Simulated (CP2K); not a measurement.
**CH2NOSi (SMILES O=C=N[SiH2]): UHF-D4/DZVP-MOLOPT-PBE0-GTH (core potential, admm exchange PBEX, admm type ADMMS, ngrids 4)**

Aim: the vertical ionisation energy of CH2NOSi at UHF-D4/DZVP-MOLOPT-PBE0-GTH (core potential, admm exchange PBEX, admm type ADMMS, ngrids 4), from 2 runs. 

The calculation is run with CP2K 2026.2.

**1. The molecule**

CH2NOSi has 6 atoms, charge 0, and is taken as a doublet. SMILES: `O=C=N[SiH2]`. The coordinates come from a PBE0-D4/def2-TZVP relaxation.

Bond lengths: O1–C2 1.164 Å, C2–N3 1.195 Å, N3–Si4 1.706 Å, Si4–H5 1.486 Å, Si4–H6 1.486 Å. Angles: O1–C2–N3 178.3°, C2–N3–Si4 162.2°, N3–Si4–H5 108.6°, N3–Si4–H6 108.6°, H5–Si4–H6 111.4°.

**2. Energy and gradient at UHF-D4/DZVP-MOLOPT-PBE0-GTH (core potential, admm exchange PBEX, admm type ADMMS, ngrids 4)**

Input file job.py:

```python
import numpy as np
from ase import Atoms
from ase.calculators.cp2k import CP2K

atoms = Atoms(['O', 'C', 'N', 'Si', 'H', 'H'],
              positions=[(1.089700, -2.025700, 1.610400),
                         (0.648500, -1.177800, 0.945400),
                         (0.216300, -0.284900, 0.279200),
                         (-0.683300, 0.591600, -0.875300),
                         (0.261300, 1.214200, -1.839100),
                         (-1.490500, 1.618700, -0.166800)])
atoms.set_cell([9.6, 10.6, 10.4])
atoms.center()
template = """
&FORCE_EVAL
    METHOD QUICKSTEP
    &DFT
        BASIS_SET_FILE_NAME BASIS_MOLOPT_UZH
        BASIS_SET_FILE_NAME BASIS_ADMM_UZH
        POTENTIAL_FILE_NAME POTENTIAL_UZH
        MULTIPLICITY 2
        UNRESTRICTED_KOHN_SHAM T
        &QS
            METHOD GAPW
            EPS_DEFAULT 1.0E-10
        &END QS
        &MGRID
            CUTOFF 320
            REL_CUTOFF 60
            NGRIDS 4
        &END MGRID
        &POISSON
            PERIODIC NONE
            POISSON_SOLVER MULTIPOLE
        &END POISSON
        &SCF
            SCF_GUESS ATOMIC
            EPS_SCF 1.0E-06
            MAX_SCF 60
            ADDED_MOS 3
            &DIAGONALIZATION
                ALGORITHM STANDARD
            &END DIAGONALIZATION
            &MIXING
                METHOD DIRECT_P_MIXING
                ALPHA 0.4
            &END MIXING
        &END SCF
        &XC
            &XC_FUNCTIONAL NONE
            &END XC_FUNCTIONAL
            &HF
                FRACTION 1
                &SCREENING
                    EPS_SCHWARZ 1.0E-09
                &END SCREENING
                &MEMORY
                    MAX_MEMORY 1050
                &END MEMORY
            &END HF
            &VDW_POTENTIAL
                POTENTIAL_TYPE PAIR_POTENTIAL
                &PAIR_POTENTIAL
                    TYPE DFTD4
                    REFERENCE_FUNCTIONAL HF
                &END PAIR_POTENTIAL
            &END VDW_POTENTIAL
        &END XC
        &AUXILIARY_DENSITY_MATRIX_METHOD
            ADMM_TYPE ADMMS
            EXCH_CORRECTION_FUNC PBEX
        &END AUXILIARY_DENSITY_MATRIX_METHOD
        &PRINT
            &MOMENTS
                PERIODIC F
                REFERENCE COM
                MAX_MOMENT 1
            &END MOMENTS
            &MO ON
                ENERGIES T
                OCCUPATION_NUMBERS T
                NDIGITS 6
                &EACH
                    QS_SCF 0
                &END EACH
                ADD_LAST NUMERIC
            &END MO
            &HIRSHFELD OFF
            &END HIRSHFELD
        &END PRINT
    &END DFT
    &SUBSYS
        &KIND O
            BASIS_SET ORB DZVP-MOLOPT-PBE0-GTH-q6
            BASIS_SET AUX_FIT admm-dzp-q6
            POTENTIAL GTH-PBE0-q6
        &END KIND
        &KIND C
            BASIS_SET ORB DZVP-MOLOPT-PBE0-GTH-q4
            BASIS_SET AUX_FIT admm-dzp-q4
            POTENTIAL GTH-PBE0-q4
        &END KIND
        &KIND N
            BASIS_SET ORB DZVP-MOLOPT-PBE0-GTH-q5
            BASIS_SET AUX_FIT admm-dzp-q5
            POTENTIAL GTH-PBE0-q5
        &END KIND
        &KIND Si
            BASIS_SET ORB DZVP-MOLOPT-PBE0-GTH-q4
            BASIS_SET AUX_FIT admm-dzp-q4
            POTENTIAL GTH-PBE0-q4
        &END KIND
        &KIND H
            BASIS_SET ORB DZVP-MOLOPT-PBE0-GTH-q1
            BASIS_SET AUX_FIT admm-dzp-q1
            POTENTIAL GTH-PBE0-q1
        &END KIND
    &END SUBSYS
&END FORCE_EVAL
"""
calc = CP2K(command="cp2k.psmp -s", label="run", inp=template, basis_set=None, basis_set_file=None, potential_file=None, pseudo_potential=None, xc=None, cutoff=None, max_scf=None, charge=None, uks=False,
            force_eval_method=None, print_level="LOW", poisson_solver=None, stress_tensor=False)
atoms.calc = calc
e = atoms.get_potential_energy()
f = atoms.get_forces()
print(f"energy = {e:.6f} eV")
print("forces (eV/angstrom):")
for s, v in zip(atoms.get_chemical_symbols(), f):
    print(f"{s:2s} {v[0]:10.5f} {v[1]:10.5f} {v[2]:10.5f}")
```

Run with:

```bash
OMP_NUM_THREADS=1 python job.py
```

Standard output:

```text
energy = -974.073421 eV
forces (eV/angstrom):
O     0.77609   -1.48610    1.15472
C    -0.41316    0.65259   -0.59006
N     0.04143    0.53107   -0.07826
Si   -0.40337    1.07069   -0.68655
H    -0.44188   -0.28524    0.51195
H     0.43805   -0.48647   -0.32504
```

run.out, cut to the lines that bear on the results:

```text
CP2K| version string:                                       CP2K version 2026.2
[...]
 GLOBAL| Method name                                                        CP2K
[...]
 GLOBAL| Run type                                                   ENERGY_FORCE
[...]
                             - Atoms:                                          6
[...]
                             - Spherical basis functions:                     62
[...]
 Number of electrons:                                                         11
[...]
     1 P_Mix/Diag. 0.40E+00    6.0     0.56604129       -33.7296782746 -3.37E+01
[...]
    22 DIIS/Diag.  0.64E-06    4.8     0.00000095       -35.7965411217 -1.15E-11
  *** SCF run converged in    22 steps ***
[...]
  Overlap energy of the core charge distribution:               0.00000489849479
  Self energy of the core charge distribution:                -92.19436677046730
  Core Hamiltonian energy:                                     25.92840121066828
  Hartree energy:                                              54.71010274651889
  Exchange-correlation energy:                                  1.02475974900915
  Hartree-Fock Exchange energy:                                -8.72954844117324
  Dispersion energy:                                           -0.01544669376933
[...]
  Ideal and single determinant S**2 :                    0.750000       0.755232
[...]
  Dipole moment [Debye]
    X= -0.1296520E+01 Y=  0.1439656E+01 Z= -0.1707341E+01  Total=      2.5823607
  Decoupling Energy:                                               0.0003418454
 ENERGY| Total FORCE_EVAL ( QS ) energy [hartree]            -35.796541121705630
[...]
```

Wall time 1.9 min (1 thread of Arm Neoverse V1, shared host); peak memory 1.1 GiB.

**3. The singlet cation, same level**

Input file run.py:

```python
import numpy as np
from ase import Atoms
from ase.calculators.cp2k import CP2K

atoms = Atoms(['O', 'C', 'N', 'Si', 'H', 'H'],
              positions=[(1.089700, -2.025700, 1.610400),
                         (0.648500, -1.177800, 0.945400),
                         (0.216300, -0.284900, 0.279200),
                         (-0.683300, 0.591600, -0.875300),
                         (0.261300, 1.214200, -1.839100),
                         (-1.490500, 1.618700, -0.166800)])
atoms.set_cell([9.6, 10.6, 10.4])
atoms.center()
inp = """
&FORCE_EVAL
   METHOD QUICKSTEP
   &DFT
      BASIS_SET_FILE_NAME BASIS_MOLOPT_UZH
      BASIS_SET_FILE_NAME BASIS_ADMM_UZH
      POTENTIAL_FILE_NAME POTENTIAL_UZH
      CHARGE 1
      &QS
         METHOD GAPW
         EPS_DEFAULT 1.0E-10
      &END QS
      # plane-wave cutoff in Ry
      &MGRID
         CUTOFF 320
         REL_CUTOFF 60
         NGRIDS 4
      &END MGRID
      &POISSON
         PERIODIC NONE
         POISSON_SOLVER MULTIPOLE
      &END POISSON
      # SCF settings
      &SCF
         SCF_GUESS ATOMIC
         EPS_SCF 1.0E-06
         MAX_SCF 100
         ADDED_MOS 5
         &DIAGONALIZATION
            ALGORITHM STANDARD
         &END DIAGONALIZATION
         &MIXING
            METHOD DIRECT_P_MIXING
            ALPHA 0.4
         &END MIXING
      &END SCF
      # exchange and correlation
      &XC
         &XC_FUNCTIONAL NONE
         &END XC_FUNCTIONAL
         # exact exchange
         &HF
            FRACTION 1
            &SCREENING
               EPS_SCHWARZ 1.0E-09
            &END SCREENING
            &MEMORY
               MAX_MEMORY 1050
            &END MEMORY
         &END HF
         &VDW_POTENTIAL
            POTENTIAL_TYPE PAIR_POTENTIAL
            &PAIR_POTENTIAL
               TYPE DFTD4
               REFERENCE_FUNCTIONAL HF
            &END PAIR_POTENTIAL
         &END VDW_POTENTIAL
      &END XC
      &AUXILIARY_DENSITY_MATRIX_METHOD
         ADMM_TYPE ADMMS
         EXCH_CORRECTION_FUNC PBEX
      &END AUXILIARY_DENSITY_MATRIX_METHOD
      &PRINT
         &MOMENTS
            PERIODIC F
            REFERENCE COM
            MAX_MOMENT 1
         &END MOMENTS
         &MO ON
            ENERGIES T
            OCCUPATION_NUMBERS T
            NDIGITS 6
            &EACH
               QS_SCF 0
            &END EACH
            ADD_LAST NUMERIC
         &END MO
         &HIRSHFELD OFF
         &END HIRSHFELD
      &END PRINT
   &END DFT
   &SUBSYS
      &KIND O
         BASIS_SET ORB DZVP-MOLOPT-PBE0-GTH-q6
         BASIS_SET AUX_FIT admm-dzp-q6
         POTENTIAL GTH-PBE0-q6
      &END KIND
      &KIND C
         BASIS_SET ORB DZVP-MOLOPT-PBE0-GTH-q4
         BASIS_SET AUX_FIT admm-dzp-q4
         POTENTIAL GTH-PBE0-q4
      &END KIND
      &KIND N
         BASIS_SET ORB DZVP-MOLOPT-PBE0-GTH-q5
         BASIS_SET AUX_FIT admm-dzp-q5
         POTENTIAL GTH-PBE0-q5
      &END KIND
      &KIND Si
         BASIS_SET ORB DZVP-MOLOPT-PBE0-GTH-q4
         BASIS_SET AUX_FIT admm-dzp-q4
         POTENTIAL GTH-PBE0-q4
      &END KIND
      &KIND H
         BASIS_SET ORB DZVP-MOLOPT-PBE0-GTH-q1
         BASIS_SET AUX_FIT admm-dzp-q1
         POTENTIAL GTH-PBE0-q1
      &END KIND
   &END SUBSYS
&END FORCE_EVAL
"""
cp2k = CP2K(command="cp2k.psmp -s", label="job", inp=inp, basis_set=None, basis_set_file=None, potential_file=None, pseudo_potential=None, xc=None, cutoff=None, max_scf=None, charge=None, uks=False,
            force_eval_method=None, print_level="LOW", poisson_solver=None, stress_tensor=False)
atoms.calc = cp2k
e = atoms.get_potential_energy()
f = atoms.get_forces()
print(f"energy = {e:.6f} eV")
print("forces (eV/angstrom):")
for s, v in zip(atoms.get_chemical_symbols(), f):
    print(f"{s:2s} {v[0]:10.5f} {v[1]:10.5f} {v[2]:10.5f}")
```

Run with:

```bash
OMP_NUM_THREADS=1 python run.py
```

Standard output:

```text
energy = -965.659156 eV
forces (eV/angstrom):
O    -0.10705    0.36392   -0.21361
C     1.53442   -3.67164    2.48490
N    -3.03539    3.67995   -4.05411
Si    3.17821    1.79193    2.88235
H    -0.96122   -1.04367   -0.39167
H    -0.61040   -1.12432   -0.72038
```

job.out, cut to the lines that bear on the results:

```text
CP2K| version string:                                       CP2K version 2026.2
[...]
 GLOBAL| Method name                                                        CP2K
[...]
 GLOBAL| Run type                                                   ENERGY_FORCE
[...]
                             - Atoms:                                          6
[...]
                             - Spherical basis functions:                     62
[...]
 Number of electrons:                                                         20
[...]
     1 P_Mix/Diag. 0.40E+00    3.2     1.39997731       -33.1169026594 -3.31E+01
[...]
    19 DIIS/Diag.  0.69E-06    1.9     0.00000040       -35.4873225639 -2.88E-12
  *** SCF run converged in    19 steps ***
[...]
  Overlap energy of the core charge distribution:               0.00000489849479
  Self energy of the core charge distribution:                -92.19436677046730
  Core Hamiltonian energy:                                     25.41313443736229
  Hartree energy:                                              55.19953203619603
  Exchange-correlation energy:                                  1.02102714124998
  Hartree-Fock Exchange energy:                                -8.39146438354896
  Dispersion energy:                                           -0.01297731883164
[...]
  Dipole moment [Debye]
    X= -0.4292141E+01 Y=  0.3890221E+01 Z= -0.5425396E+01  Total=      7.9367011
  Decoupling Energy:                                               0.0870291756
 ENERGY| Total FORCE_EVAL ( QS ) energy [hartree]            -35.487322563875153
[...]
```

It took 44 s on 1 thread of Arm Neoverse V1, shared host; peak memory 0.85 GiB.

**4. Outcome**

At UHF-D4/DZVP-MOLOPT-PBE0-GTH (core potential, admm exchange PBEX, admm type ADMMS, ngrids 4):

| quantity | value |
| --- | --- |
| doublet CH2NOSi: total energy | -35.79654 Eh |
| doublet CH2NOSi: dipole moment | 2.58 D |
| doublet CH2NOSi: HOMO energy (highest over α and β) | -9.26 eV |
| doublet CH2NOSi: LUMO energy (lowest over α and β) | 1.51 eV |
| doublet CH2NOSi: dispersion energy | -40.56 kJ/mol |
| doublet CH2NOSi: ⟨S²⟩ | 0.755 |
| singlet cation: total energy | -35.48732 Eh |
| singlet cation: HOMO energy | -17.71 eV |
| singlet cation: LUMO energy | -7.25 eV |
| singlet cation: HOMO–LUMO gap | 10.46 eV |
| singlet cation: dispersion energy | -34.07 kJ/mol |
| vertical ionisation energy (to the singlet cation) | 8.414 eV |

The vertical ionisation energy comes to 8.41 eV (194 kcal/mol).
